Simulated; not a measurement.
# Ti3Mo: which structure is lowest, part 4 of 4

Which of 2 starting structures gives the lowest energy for Ti3Mo? Each is relaxed alike.

DFT PBE, scalar-relativistic, plane waves, PAW. The steps go on from the part before.

### 7 Rough relaxation on the coarse mesh (candidate B)

The input, input.yaml:

```yaml
crystal:
  lattice:
    - [4.9443974737, 0.0, 0.0]
    - [0.0, 4.9443974737, 0.0]
    - [0.0, 0.0, 4.9443974737]
  atoms:
    - { symbol: Ti, position: [0.0, 0.5, 0.25] }
    - { symbol: Ti, position: [0.0, 0.5, 0.75] }
    - { symbol: Ti, position: [0.25, 0.0, 0.5] }
    - { symbol: Ti, position: [0.75, 0.0, 0.5] }
    - { symbol: Ti, position: [0.5, 0.75, 0.0] }
    - { symbol: Ti, position: [0.5, 0.25, 0.0] }
    - { symbol: Mo, position: [0.0, 0.0, 0.0] }
    - { symbol: Mo, position: [0.5, 0.5, 0.5] }
basis:
  ecutwfc: 420
kpoints:
  mp_grid: { grid: [4, 4, 4] }
hamiltonian:
  xc: pbe
scf:
  occupations: { method: gaussian, width: 0.1 }
  lower_state_search: "off"
output:
  forces: true
  stress: true
  eigenvalues: true
relax:
  adjacent_minimum: "off"
  f_tol: 0.04
  max_steps: 70
  cell: { stress_tol: 0.4 }
```

Launch:

```sh
> dft run input.yaml --threads 1 --pin off --max-ram 2560MiB --backend cpu --events-out ev --progress --plain --runs-dir out
```

Standard output:

```text
Warning: RAYON_NUM_THREADS=1 ignored (pool sized by the plan → 1); use --threads N
[... 9 set-up lines as earlier in the session ...]
Crystal: 8 atoms, lattice volume = 120.876 Å³
Basis set: ecut = 420 eV, 2373 PW (Γ), exchange–correlation on 72×72×72 points (8 copies of the dense FFT grid, shifted against one another)
Bands: 60, of which v1, the nominal top of the filled ones, is band 50 counted from 1 (49 counted from 0)
[... 1 set-up line as earlier in the session ...]
Space group: Pm-3n (ITA 223), of the structure as read, at distance tolerance 4.9e-5 Å
k-points: 10 of 64
[... 8 set-up lines as earlier in the session ...]
SCF iter   1: F=—  HF=-24908.807281 eV  |F-HF|=—  |Δ(HF+E_count)|=         —  Δρ=1.20e-2  dr2=3.66e-1  ethr=1.77e-3  ⟨swp⟩=5.9  Hψ=1975  notcnv=0
preconditioner: auto → Kerker (q_TF=auto, 2.643 Å⁻¹)  [metal: Δε(μ)=0.033 eV  Ē_g=2.935 eV  σ=0.100 eV  W_gap=0.18  n_scr=32 (ndim 8)  ℏωp=20.3 eV  f_vac=0.000  D(μ)=15.86/eV (n_scr^D=250)]
SCF iter   2: F=—  HF=-24908.784886 eV  |F-HF|=—  |Δ(HF+E_count)|=   2.24e-2  Δρ=4.18e-3  dr2=3.82e-2  ethr=3.66e-4  ⟨swp⟩=1.2  Hψ=701  notcnv=0  defer=2
SCF iter   3: F=—  HF=-24908.781444 eV  |F-HF|=—  |Δ(HF+E_count)|=   3.44e-3  Δρ=1.04e-3  dr2=1.22e-3  ethr=3.82e-5  ⟨swp⟩=2.0  Hψ=714  notcnv=0  defer=2
SCF iter   4: F=—  HF=-24908.781486 eV  |F-HF|=—  |Δ(HF+E_count)|=   4.22e-5  Δρ=2.41e-4  dr2=1.40e-4  ethr=1.22e-6  ⟨swp⟩=2.0  Hψ=737  notcnv=0  defer=2
SCF iter   5: F=—  HF=-24908.781467 eV  |F-HF|=—  |Δ(HF+E_count)|=   1.87e-5  Δρ=4.29e-5  dr2=3.03e-6  ethr=1.40e-7  ⟨swp⟩=2.0  Hψ=716  notcnv=0  defer=2
SCF iter   6: F=—  HF=-24908.781108 eV  |F-HF|=—  |Δ(HF+E_count)|=   3.59e-4  Δρ=8.48e-6  dr2=1.01e-7  ethr=3.03e-9  ⟨swp⟩=2.0  Hψ=723  notcnv=0  defer=2
SCF iter   7: F=-24908.781108 eV  HF=-24908.781108 eV  |F-HF|=3.62e-8  |Δ(HF+E_count)|=   1.60e-8  Δρ=4.02e-6  dr2=4.17e-8  ethr=1.00e-10  ⟨swp⟩=9.0  Hψ=2028  notcnv=0
SCF 1 converged in 7 iterations: F = -24908.781108 eV  dr2 = 4.17e-8
relax step   1: F+E_penalty+E_count = -24908.78110807 eV  Δ(F+E_penalty+E_count) = +0.000e0 eV  max|allowed force component| = 1.615e-17 eV/Å  Δτ_max = 0.0000 Å  P = +15.144 GPa  Ω = 120.876 Å³  (7 SCF iters, dr2 threshold 1.00e-7 eV, accepted)
Crystal: 8 atoms, lattice volume = 139.241 Å³
Basis set: ecut = 420 eV, 2777 PW (Γ), exchange–correlation on 72×72×72 points (8 copies of the dense FFT grid, shifted against one another)
[... 2 set-up lines as earlier in the session ...]
SCF iter   1: F=—  HF=-24909.452805 eV  |F-HF|=—  |Δ(HF+E_count)|=         —  Δρ=3.16e-2  dr2=3.57e0  ethr=3.10e-3  ⟨swp⟩=11.3  Hψ=2636  notcnv=0
preconditioner: auto → Kerker (q_TF=auto, 2.582 Å⁻¹)  [metal: Δε(μ)=0.032 eV  Ē_g=2.610 eV  σ=0.100 eV  W_gap=0.18  n_scr=32 (ndim 8)  ℏωp=18.9 eV  f_vac=0.000  D(μ)=24.72/eV (n_scr^D=436)]
SCF iter   2: F=—  HF=-24909.206329 eV  |F-HF|=—  |Δ(HF+E_count)|=   2.46e-1  Δρ=1.02e-2  dr2=3.90e-1  ethr=3.10e-3  ⟨swp⟩=1.3  Hψ=696  notcnv=0  defer=3
SCF iter   3: F=—  HF=-24909.185953 eV  |F-HF|=—  |Δ(HF+E_count)|=   2.04e-2  Δρ=1.92e-3  dr2=3.06e-3  ethr=3.90e-4  ⟨swp⟩=2.0  Hψ=728  notcnv=0  defer=19
SCF iter   4: F=—  HF=-24909.186268 eV  |F-HF|=—  |Δ(HF+E_count)|=   3.15e-4  Δρ=7.59e-4  dr2=1.98e-3  ethr=3.06e-6  ⟨swp⟩=2.0  Hψ=1082  notcnv=0  defer=19
SCF iter   5: F=—  HF=-24909.186124 eV  |F-HF|=—  |Δ(HF+E_count)|=   1.44e-4  Δρ=2.43e-4  dr2=2.02e-4  ethr=1.98e-6  ⟨swp⟩=1.5  Hψ=586  notcnv=0  defer=19
SCF iter   6: F=—  HF=-24909.186061 eV  |F-HF|=—  |Δ(HF+E_count)|=   6.29e-5  Δρ=3.06e-5  dr2=2.20e-6  ethr=2.02e-7  ⟨swp⟩=2.0  Hψ=715  notcnv=0  defer=21
SCF iter   7: F=-24909.186061 eV  HF=-24909.186061 eV  |F-HF|=5.65e-8  |Δ(HF+E_count)|=   2.76e-9  Δρ=6.20e-6  dr2=8.39e-8  ethr=8.00e-10  ⟨swp⟩=10.6  Hψ=2343  notcnv=0
SCF 2 converged in 7 iterations: F = -24909.186061 eV  dr2 = 8.39e-8
relax step   2: F+E_penalty+E_count = -24909.18606084 eV  Δ(F+E_penalty+E_count) = -4.050e-1 eV  max|allowed force component| = 2.233e-17 eV/Å  Δτ_max = 0.0000 Å  P = -5.787 GPa  Ω = 139.241 Å³  energy of the carried Pulay correction = -3.293e-3 eV  (7 SCF iters, dr2 threshold 8.00e-7 eV, accepted)
Crystal: 8 atoms, lattice volume = 133.629 Å³
Basis set: ecut = 420 eV, 2553 PW (Γ), exchange–correlation on 72×72×72 points (8 copies of the dense FFT grid, shifted against one another)
iter 1 solved again at ethr=2.42e-4 eV; its pass at ethr=3.10e-3 eV (dr2=2.42e-1 eV) is discarded
SCF iter   1: F=—  HF=-24909.323856 eV  |F-HF|=—  |Δ(HF+E_count)|=         —  Δρ=8.44e-3  dr2=2.41e-1  ethr=2.42e-4  ⟨swp⟩=1.0  Hψ=2992  notcnv=0
preconditioner: auto → Kerker (q_TF=auto, 2.600 Å⁻¹)  [metal: Δε(μ)=0.009 eV  Ē_g=2.645 eV  σ=0.100 eV  W_gap=0.05  n_scr=32 (ndim 8)  ℏωp=19.3 eV  f_vac=0.000  D(μ)=19.44/eV (n_scr^D=304)]
SCF iter   2: F=—  HF=-24909.307380 eV  |F-HF|=—  |Δ(HF+E_count)|=   1.65e-2  Δρ=3.27e-3  dr2=3.76e-2  ethr=2.41e-4  ⟨swp⟩=1.0  Hψ=600  notcnv=0
SCF iter   3: F=—  HF=-24909.304652 eV  |F-HF|=—  |Δ(HF+E_count)|=   2.73e-3  Δρ=4.27e-4  dr2=1.27e-4  ethr=3.76e-5  ⟨swp⟩=2.0  Hψ=725  notcnv=0
SCF iter   4: F=—  HF=-24909.304405 eV  |F-HF|=—  |Δ(HF+E_count)|=   2.47e-4  Δρ=8.86e-5  dr2=1.75e-5  ethr=1.27e-7  ⟨swp⟩=2.0  Hψ=1113  notcnv=0
SCF iter   5: F=—  HF=-24909.304404 eV  |F-HF|=—  |Δ(HF+E_count)|=   1.82e-6  Δρ=2.67e-5  dr2=1.24e-6  ethr=1.75e-8  ⟨swp⟩=2.0  Hψ=754  notcnv=0
SCF iter   6: F=-24909.304404 eV  HF=-24909.304404 eV  |F-HF|=6.50e-8  |Δ(HF+E_count)|=   8.52e-8  Δρ=5.86e-6  dr2=8.36e-8  ethr=8.00e-10  ⟨swp⟩=7.4  Hψ=2141  notcnv=0
SCF 3 converged in 6 iterations: F = -24909.304404 eV  dr2 = 8.36e-8
relax step   3: F+E_penalty+E_count = -24909.30440359 eV  Δ(F+E_penalty+E_count) = -1.183e-1 eV  max|allowed force component| = 1.387e-17 eV/Å  Δτ_max = 0.0000 Å  P = -0.753 GPa  Ω = 133.629 Å³  energy of the carried Pulay correction = -2.337e-3 eV  (6 SCF iters, dr2 threshold 8.00e-7 eV, accepted)
Crystal: 8 atoms, lattice volume = 132.899 Å³
iter 1 solved again at ethr=4.11e-6 eV; its pass at ethr=3.10e-3 eV (dr2=4.11e-3 eV) is discarded
SCF iter   1: F=—  HF=-24909.306919 eV  |F-HF|=—  |Δ(HF+E_count)|=         —  Δρ=1.10e-3  dr2=4.09e-3  ethr=4.11e-6  ⟨swp⟩=2.0  Hψ=2636  notcnv=0
preconditioner: auto → Kerker (q_TF=auto, 2.602 Å⁻¹)  [metal: Δε(μ)=0.014 eV  Ē_g=2.668 eV  σ=0.100 eV  W_gap=0.08  n_scr=32 (ndim 8)  ℏωp=19.3 eV  f_vac=0.000  D(μ)=19.34/eV (n_scr^D=304)]
SCF iter   2: F=—  HF=-24909.306629 eV  |F-HF|=—  |Δ(HF+E_count)|=   2.91e-4  Δρ=3.88e-4  dr2=5.27e-4  ethr=4.09e-6  ⟨swp⟩=1.4  Hψ=613  notcnv=0
SCF iter   3: F=—  HF=-24909.306303 eV  |F-HF|=—  |Δ(HF+E_count)|=   3.26e-4  Δρ=6.05e-5  dr2=5.16e-6  ethr=5.27e-7  ⟨swp⟩=2.0  Hψ=684  notcnv=0
iter 4 did not close the SCF: its close was put off for the readings that it lacked (scf_convergence_deferred on its scf_iter line)
SCF iter   4: F=-24909.306303 eV  HF=-24909.306303 eV  |F-HF|=1.10e-7  |Δ(HF+E_count)|=   7.33e-8  Δρ=1.29e-5  dr2=1.72e-7  ethr=5.16e-9  ⟨swp⟩=2.0  Hψ=1011  notcnv=0
iter 5 did not close the SCF: its close was put off for the readings that it lacked (scf_convergence_deferred on its scf_iter line)
SCF iter   5: F=-24909.306303 eV  HF=-24909.306303 eV  |F-HF|=1.10e-9  |Δ(HF+E_count)|=   9.47e-9  Δρ=2.96e-6  dr2=7.78e-9  ethr=1.72e-10  ⟨swp⟩=3.0  Hψ=1155  notcnv=0
SCF iter   6: F=-24909.306303 eV  HF=-24909.306303 eV  |F-HF|=6.37e-10  |Δ(HF+E_count)|=   2.23e-9  Δρ=7.22e-7  dr2=9.09e-10  ethr=7.78e-12  ⟨swp⟩=1.2  Hψ=1559  notcnv=0
SCF 4 converged in 6 iterations: F = -24909.306303 eV  dr2 = 9.09e-10
relax step   4: F+E_penalty+E_count = -24909.30630280 eV  Δ(F+E_penalty+E_count) = -1.899e-3 eV  max|allowed force component| = 1.932e-17 eV/Å  Δτ_max = 0.0000 Å  P = -0.022 GPa  Ω = 132.899 Å³  energy of the carried Pulay correction = -2.210e-3 eV  (6 SCF iters, dr2 threshold 8.00e-7 eV, accepted)
[... 1 set-up line as earlier in the session ...]
iter 1 solved again at ethr=3.45e-6 eV; its pass at ethr=3.10e-3 eV (dr2=3.45e-3 eV) is discarded
SCF iter   1: F=—  HF=-24909.308293 eV  |F-HF|=—  |Δ(HF+E_count)|=         —  Δρ=3.67e-4  dr2=5.61e-6  ethr=3.45e-6  ⟨swp⟩=2.2  Hψ=2897  notcnv=0
eigensolver tolerance schedule: the retry pair's looser diagonalisation over-reported the residual by 614.09 of it (diagonalisation noise at 2.17 of the residual, at the tolerance the schedule requests for it); recorded, not acted on — ethr = c·dr2/N_el stays at c = 1.0e-1
preconditioner: auto → Kerker (q_TF=auto, 2.602 Å⁻¹)  [metal: Δε(μ)=0.013 eV  Ē_g=2.670 eV  σ=0.100 eV  W_gap=0.07  n_scr=32 (ndim 8)  ℏωp=19.3 eV  f_vac=0.000  D(μ)=19.37/eV (n_scr^D=304)]
SCF iter   2: F=—  HF=-24909.308289 eV  |F-HF|=—  |Δ(HF+E_count)|=   3.88e-6  Δρ=1.86e-4  dr2=1.45e-6  ethr=5.61e-9  ⟨swp⟩=2.1  Hψ=1041  notcnv=0
SCF iter   3: F=—  HF=-24909.308381 eV  |F-HF|=—  |Δ(HF+E_count)|=   9.25e-5  Δρ=1.04e-5  dr2=3.82e-8  ethr=1.45e-9  ⟨swp⟩=2.4  Hψ=962  notcnv=0
iter 4 did not close the SCF: its close was put off for the readings that it lacked (scf_convergence_deferred on its scf_iter line)
SCF iter   4: F=-24909.308381 eV  HF=-24909.308381 eV  |F-HF|=8.26e-10  |Δ(HF+E_count)|=   2.05e-7  Δρ=1.53e-6  dr2=2.25e-9  ethr=3.82e-11  ⟨swp⟩=2.4  Hψ=859  notcnv=0
iter 5 did not close the SCF: its close was put off for the readings that it lacked (scf_convergence_deferred on its scf_iter line)
SCF iter   5: F=-24909.308381 eV  HF=-24909.308381 eV  |F-HF|=8.37e-11  |Δ(HF+E_count)|=  8.59e-10  Δρ=2.91e-7  dr2=1.14e-10  ethr=2.25e-12  ⟨swp⟩=2.0  Hψ=1096  notcnv=0
SCF iter   6: F=-24909.308381 eV  HF=-24909.308381 eV  |F-HF|=3.64e-12  |Δ(HF+E_count)|=  1.09e-11  Δρ=7.72e-8  dr2=4.23e-12  ethr=1.00e-12  ⟨swp⟩=2.8  Hψ=1403  notcnv=0
SCF 5 converged in 6 iterations: F = -24909.308381 eV  dr2 = 4.23e-12
relax step   5: F+E_penalty+E_count = -24909.30838144 eV  Δ(F+E_penalty+E_count) = -2.079e-3 eV  max|allowed force component| = 1.963e-17 eV/Å  Δτ_max = 0.0000 Å  P = -0.007 GPa  Ω = 132.899 Å³  stress off target by 7.37e-3 GPa  SCF on the basis re-selected at this cell (its energy is not comparable with the rows above)  (6 SCF iters)
basis re-selected at this cell: Δ(F+E_penalty+E_count) = -2.079e-3 eV, ΔP = +0.015 GPa vs the last step (what re-selecting the basis moved, of the pressure what is left beyond the Pulay correction that the steps carried, after the strain that the cell walked since its last selection, with what the two solves' SCF thresholds leave and, on support functions, any second-order correction that the steps lacked; it is no measure of the basis error at this ecutwfc). This SCF's stress stands 7.37e-3 GPa from its target on what of the cell is left free (relax.cell.stress_tol is 4.00e-1 GPa) and its largest allowed force component is 1.96e-17 eV/Å (relax.f_tol is 4.00e-2 eV/Å): within both
SCF converged after 6 iterations
Free energy (F): -24909.308381 eV
Harris-Foulkes:  -24909.308381 eV  (|F-HF|=3.64e-12)
Internal energy: -24909.211514 eV  (E = F + TS)
E sigma→0 (E₀):  -24909.259948 eV
Entropy (-TS):   -0.096868 eV (-12.108 meV/atom)
Fermi energy:    15.026768 eV
--- Per-component energies (eV) ---
  E_band       = -1049.996112
  E_kinetic    = 2522.928192
  E_local      = -6473.321000  (includes V_loc(G=0)·N_el)
  E_nonlocal   = 337.866308
  E_hartree    = 2535.070725
  E_xc         = -952.675375
  E_vxc        = -1190.927837  (∫ρ·V_xc dr)
  E_paw        = -12690.165798  (= ΣΔE_a)
  E_vpaw       = -1316.684161  (= ΣTr[D̂ρ^β])
  E_aug_tail   = 0.000881  (compensation charges beyond the density's cutoff)
  E_ewald      = -10188.915446
  E_smearing   = -0.096868  (= −TS)
  E_closure    = 0.000000  (closes the sum)
  Σ components = -24909.308381   (vs F -24909.308381, Δ=0.00e0)
--- Forces (eV/Å), atoms counted from 1 ---
  atom   1  Ti    -0.00000000     0.00000000     0.00000000
  atom   2  Ti     0.00000000    -0.00000000    -0.00000000
  atom   3  Ti    -0.00000000     0.00000000    -0.00000000
  atom   4  Ti     0.00000000    -0.00000000     0.00000000
  atom   5  Ti     0.00000000     0.00000000    -0.00000000
  atom   6  Ti    -0.00000000    -0.00000000     0.00000000
  atom   7  Mo    -0.00000000    -0.00000000    -0.00000000
  atom   8  Mo     0.00000000     0.00000000     0.00000000
  max |Σ_I F_I| component: 9.32e-18 eV/Å
--- Stress (GPa, compression-positive) ---
       -0.007370       0.000000      -0.000000
        0.000000      -0.007370       0.000000
       -0.000000       0.000000      -0.007370
  P = ⅓ Tr σ = -0.0074 GPa (-0.074 kbar)
--- Band table (eV; the first three rows and the last of 10) ---
  k-point 0: bands = ["-45.0248", "-45.0221", "-41.3197", "-41.2710", "-41.2710", "-41.1168", "-41.1168", "-41.1168", "-19.2079", "-19.2079", "-19.2079", "-19.1733", "-19.1733", "-19.1733", "-18.1020", "-18.1020", "-18.0028", "-17.5862", "-17.5862", "-17.5862", "-17.4412", "-17.4412", "-17.4412", "-17.3936", "-17.3936", "-17.3936", "-17.3733", "-17.3733", "-17.3733", "-16.9845", "-16.9845", "-16.9845", "9.0369", "12.1765", "12.1765", "13.0820", "13.3031", "13.3031", "13.3031", "13.6845", "13.6845", "13.6845", "14.0582", "14.0582", "14.3634", "14.6535", "14.6535", "14.6535", "14.6741", "14.6741", "14.6741", "14.8957", "15.2276", "15.2276", "15.2276", "15.5206", "15.5206", "17.3003", "17.3003", "17.3771"]
  k-point 1: bands = ["-45.0243", "-45.0224", "-41.3090", "-41.2767", "-41.2527", "-41.1415", "-41.1168", "-41.1168", "-19.2064", "-19.2064", "-19.1886", "-19.1803", "-19.1803", "-19.1681", "-18.0810", "-18.0585", "-17.9025", "-17.5927", "-17.5927", "-17.5762", "-17.4469", "-17.4337", "-17.4337", "-17.4313", "-17.3833", "-17.3829", "-17.3829", "-17.3770", "-17.3770", "-17.1499", "-16.9855", "-16.9855", "9.4862", "11.8588", "12.4901", "12.5252", "13.0060", "13.0060", "13.4008", "13.4402", "13.7726", "13.7726", "13.8413", "14.2438", "14.4796", "14.4864", "14.4937", "14.4937", "14.6682", "14.7765", "14.7765", "14.9754", "15.4672", "15.6726", "15.6726", "15.7748", "16.0663", "16.4658", "17.1978", "17.1978"]
  k-point 2: bands = ["-45.0232", "-45.0232", "-41.2912", "-41.2912", "-41.1995", "-41.1995", "-41.1167", "-41.1167", "-19.2050", "-19.2050", "-19.1872", "-19.1872", "-19.1659", "-19.1659", "-18.0563", "-18.0563", "-17.5986", "-17.5986", "-17.5452", "-17.5452", "-17.5281", "-17.5281", "-17.4263", "-17.4263", "-17.4073", "-17.4073", "-17.3815", "-17.3815", "-17.3720", "-17.3720", "-16.9865", "-16.9865", "10.6590", "10.6590", "12.4462", "12.4462", "12.8531", "12.8531", "13.5257", "13.5257", "13.5868", "13.5868", "13.7050", "13.7050", "14.6310", "14.6310", "14.8446", "14.8446", "14.8784", "14.8784", "14.9381", "14.9381", "15.7343", "15.7343", "15.7533", "15.7533", "16.8574", "16.8574", "16.9079", "16.9079"]
  k-point 9: bands = ["-45.0225", "-45.0225", "-41.2035", "-41.2035", "-41.2035", "-41.2035", "-41.2035", "-41.2035", "-19.1727", "-19.1727", "-19.1727", "-19.1727", "-19.1727", "-19.1727", "-17.6112", "-17.6112", "-17.5501", "-17.5501", "-17.5501", "-17.5501", "-17.5501", "-17.5501", "-17.4305", "-17.4305", "-17.4305", "-17.4305", "-17.4305", "-17.4305", "-17.4104", "-17.4104", "-17.4104", "-17.4104", "12.2686", "12.2686", "12.2686", "12.2686", "12.2686", "12.2686", "12.8161", "12.8161", "13.5698", "13.5698", "13.5698", "13.5698", "15.0341", "15.0341", "15.0341", "15.0341", "15.0341", "15.0341", "15.3469", "15.3469", "15.3469", "15.3469", "15.3469", "15.3469", "17.3281", "17.3281", "17.3281", "17.3281"]
--- Relaxed structure (4 steps of the walk, 4 accepted, 1 SCFs on fresh bases) ---
  F+E_penalty+E_count = -24909.30838144 eV   max|allowed force component| = 1.963e-17 eV/Å   (the final SCF, on the basis selected at the relaxed cell)
  cell:  # Å, volume = 132.8992 Å³
    - [5.103178360762557, -3.0172902462066694e-33, 1.0592614694129797e-33]
    - [-1.9901276092001435e-33, 5.103178360762557, -2.5679065925163143e-34]
    - [5.456801509097168e-34, -2.5679065925163143e-34, 5.103178360762557]
  atoms:
    - { symbol: Ti, position: [-2.4826676535373724e-35, 0.5, 0.25] }
    - { symbol: Ti, position: [1.3313590583320918e-35, 0.5, 0.7500000000000001] }
    - { symbol: Ti, position: [0.25, 1.9368104396212113e-34, 0.5] }
    - { symbol: Ti, position: [0.7500000000000001, -2.737401020031577e-34, 0.5] }
    - { symbol: Ti, position: [0.5, 0.7500000000000001, -2.885879254060804e-35] }
    - { symbol: Ti, position: [0.5, 0.25, -4.1842713261865783e-35] }
    - { symbol: Mo, position: [-1.404647204590755e-34, 1.5472928179834787e-34, 1.0092969623165199e-35] }
    - { symbol: Mo, position: [0.5, 0.5, 0.5] }
```

Run time: 42 s. Hardware: 1 thread of Intel Xeon at 2.70GHz, shared host; peak memory 0.45 GiB.

Step by step:

```csv
step,E - E(step 1) (eV/cell),largest force component (eV/Å),pressure (GPa),volume (Å³)
1,0.0000,0.0000,15.14,120.88
2,-0.4050,0.0000,-5.79,139.24
3,-0.5233,0.0000,-0.75,133.63
4,-0.5252,0.0000,-0.02,132.90
5,-0.5273,0.0000,-0.01,132.90
```

Step 1 is the start. Step 5 repeats the geometry before it on a plane-wave basis chosen anew for that cell, so its energy need not be comparable with the rows above.

|  | before | after | change |
| --- | --- | --- | --- |
| a (Å) | 4.944 | 5.103 | +3.2 % |
| b (Å) | 4.944 | 5.103 | +3.2 % |
| c (Å) | 4.944 | 5.103 | +3.2 % |
| volume (Å³/atom) | 15.11 | 16.61 | +9.9 % |
| shortest distance (Å) | 2.472 | 2.552 | +3.2 % |
| space group (0.01 Å) | Pm-3n | Pm-3n | same |

The run keeps the 48 symmetry operations of the start, so it could not have lowered the symmetry.

### 8 The relaxation (candidate B)

Changes to input.yaml since step 7:

```diff
@@ -2,5 +2,5 @@
   lattice:
-    - [4.9443974737, 0.0, 0.0]
-    - [0.0, 4.9443974737, 0.0]
-    - [0.0, 0.0, 4.9443974737]
+    - [5.1031783608, 0.0, 0.0]
+    - [0.0, 5.1031783608, 0.0]
+    - [0.0, 0.0, 5.1031783608]
   atoms:
@@ -17,3 +17,3 @@
 kpoints:
-  mp_grid: { grid: [4, 4, 4] }
+  mp_grid: { grid: [8, 8, 8] }
 hamiltonian:
@@ -22,3 +22,2 @@
   occupations: { method: gaussian, width: 0.1 }
-  lower_state_search: "off"
 output:
@@ -29,4 +28,4 @@
   adjacent_minimum: "off"
-  f_tol: 0.04
-  max_steps: 70
-  cell: { stress_tol: 0.4 }
+  f_tol: 0.01
+  max_steps: 80
+  cell: { stress_tol: 0.05 }
```

Launch:

```sh
> dft run input.yaml --threads 1 --pin off --max-ram 2560MiB --backend cpu --events-out ev --progress --plain --runs-dir out
```

Standard output, shortened:

```text
Warning: RAYON_NUM_THREADS=1 ignored (pool sized by the plan → 1); use --threads N
[...]
[... 4 set-up lines as earlier in the session ...]
[...]
Crystal: 8 atoms, lattice volume = 132.899 Å³
[...]
  cell:  # Å, volume = 132.8992 Å³
    - [5.1031783608, 0.0, 0.0]
    - [0.0, 5.1031783608, 0.0]
    - [0.0, 0.0, 5.1031783608]
  atoms:
    - { symbol: Ti, position: [0.0, 0.5, 0.25] }
    - { symbol: Ti, position: [0.0, 0.5, 0.7499999999999999] }
    - { symbol: Ti, position: [0.25, 0.0, 0.5] }
    - { symbol: Ti, position: [0.7499999999999999, 0.0, 0.5] }
    - { symbol: Ti, position: [0.5, 0.7499999999999999, 0.0] }
    - { symbol: Ti, position: [0.5, 0.25, 0.0] }
    - { symbol: Mo, position: [0.0, 0.0, 0.0] }
    - { symbol: Mo, position: [0.5, 0.5, 0.5] }
```

Run time: 65 s. Hardware: 1 thread of Intel Xeon at 2.70GHz, shared host; peak memory 0.56 GiB.

Step by step:

| step | E - E(step 1) (eV/cell) | largest force component (eV/Å) | pressure (GPa) | volume (Å³) |
| --- | --- | --- | --- | --- |
| 1 | 0.0000 | 0.0000 | -0.01 | 132.90 |
| 2 | 0.0000 | 0.0000 | -0.01 | 132.90 |

Step 1 is the start. Step 2 repeats the geometry before it on a plane-wave basis chosen anew for that cell, so its energy need not be comparable with the rows above.

|  | before | after | change |
| --- | --- | --- | --- |
| a (Å) | 5.103 | 5.103 | 0.0 % |
| b (Å) | 5.103 | 5.103 | 0.0 % |
| c (Å) | 5.103 | 5.103 | 0.0 % |
| volume (Å³/atom) | 16.61 | 16.61 | 0.0 % |
| shortest distance (Å) | 2.552 | 2.552 | 0.0 % |
| space group (0.01 Å) | Pm-3n | Pm-3n | same |

The run keeps the 48 symmetry operations of the start, so it could not have lowered the symmetry.

### 9 Ranking

What follows sums up all 4 parts.

Formation energies count from the elements, computed with the same settings in runs not shown here.

```
candidate                               start  space group at the end  atoms  volume (Å³/atom)  energy above the lowest (meV/atom)  gap on the mesh (eV)  formation energy (eV/atom)
        B           A15 type (Pm-3n, No. 223)                   Pm-3n      8             16.61                                 0.0                  0.00                      +0.091
        A  Cu3Au (L1_2) type (Pm-3m, No. 221)                   Pm-3m      4             16.73                                18.5                  0.00                      +0.110
```

In words: B (Pm-3n) is lowest, 19 meV/atom under A. Other structures, not tried here, may lie lower. The lowest formation energy here, +0.09 eV/atom, is positive, so the elements lie lower than the structures tried; another structure of the compound can lie lower.
